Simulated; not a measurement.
# ZnPPt5: a trial structure relaxed

Where does ZnPPt5 go from the start given, structure listed in a database for this formula (P4/mmm, No. 123)?

Program: an electronic-structure code. Level of theory: DFT r2SCAN, scalar-relativistic, plane waves, PAW. These are calculated values, not measurements.

It takes space group P4/mmm (No. 123, tetragonal). Conventional cell: a = 3.892 Å, b = 3.892 Å, c = 6.944 Å, α = 90.00°, β = 90.00°, γ = 90.00°. Zn (site symmetry 4/mmm) has 12 Pt at 2.75 to 2.80 Å in its first shell of neighbours. Around P (site symmetry 4/mmm) lie 8 Pt at 2.43 Å. Around Pt (site symmetry 2mm) lie 2 P at 2.43 Å and 7 Pt at 2.75 to 2.91 Å and 2 Zn at 2.80 Å. Around Pt (site symmetry 4/mmm) lie 4 Zn at 2.75 Å and 8 Pt at 2.80 Å.

Structure file:

```
Zn P Pt
1.0
     3.89226    0.00000    0.00000
     0.00000    3.89226    0.00000
     0.00000    0.00000    6.94376
Zn P Pt
1 1 5
Direct
  0.50000 0.50000 0.00000
  0.00000 0.00000 0.50000
  0.00000 0.50000 0.29080
  0.00000 0.50000 0.70920
  0.50000 0.00000 0.29080
  0.50000 0.00000 0.70920
  0.00000 0.00000 0.00000
```

The structure above is the start of the run; the results belong to its end.

Formation energies count from the elements, computed with the same settings in runs not shown here.

```
                          quantity                                                                      value
                              cell  a = 3.888 Å, b = 3.888 Å, c = 6.944 Å, α = 90.00°, β = 90.00°, γ = 90.00°
                       space group                                                           P4/mmm (No. 123)
                            volume                                                              15.00 Å³/atom
                   gap on the mesh                                                               none (metal)
formation energy from the elements                                                             -0.466 eV/atom
```

What this shows: The space group stayed P4/mmm, and from the first guess the volume went from 15.03 to 15.00 Å³/atom. With -0.47 eV/atom it lies under the elements, which doesn't yet make it stable against other compounds of them. Spin-orbit coupling is left out for Pt.

**Question.** Which input and command would start the relaxation behind these results?

A: The one used for the relaxation. It is one of several that fit.

Input file input.yaml:

```yaml
crystal:
  lattice:
    - [3.89226233, 0.0, 0.0]
    - [0.0, 3.89226233, 0.0]
    - [0.0, 0.0, 6.94375693]
  atoms:
    - { symbol: Zn, position: [0.5, 0.5, 0.0] }
    - { symbol: P, position: [0.0, 0.0, 0.5] }
    - { symbol: Pt, position: [0.0, 0.5, 0.29079576] }
    - { symbol: Pt, position: [0.0, 0.5, 0.70920424] }
    - { symbol: Pt, position: [0.5, 0.0, 0.29079576] }
    - { symbol: Pt, position: [0.5, 0.0, 0.70920424] }
    - { symbol: Pt, position: [0.0, 0.0, 0.0] }
basis:
  ecutwfc: 500
kpoints:
  mp_grid: { grid: [10, 10, 6] }
hamiltonian:
  xc: r2scan
scf:
  occupations: { method: gaussian, width: 0.1 }
output:
  forces: true
  stress: true
  eigenvalues: true
relax:
  adjacent_minimum: "off"
  f_tol: 0.01
  max_steps: 80
  cell: { stress_tol: 0.05 }
```

Started as:

```sh
dft run input.yaml --threads 1 --pin off --max-ram 2560MiB --backend cpu --events-out ev --progress --plain --runs-dir out
```

Wall times with 7 atoms in the input: r2SCAN single point, 34 s; r2SCAN cell relaxation, 6 min. They ran on one thread of Arm Neoverse V1. Each time covers all that its run computed. The hosts were shared, and the program was a development build.
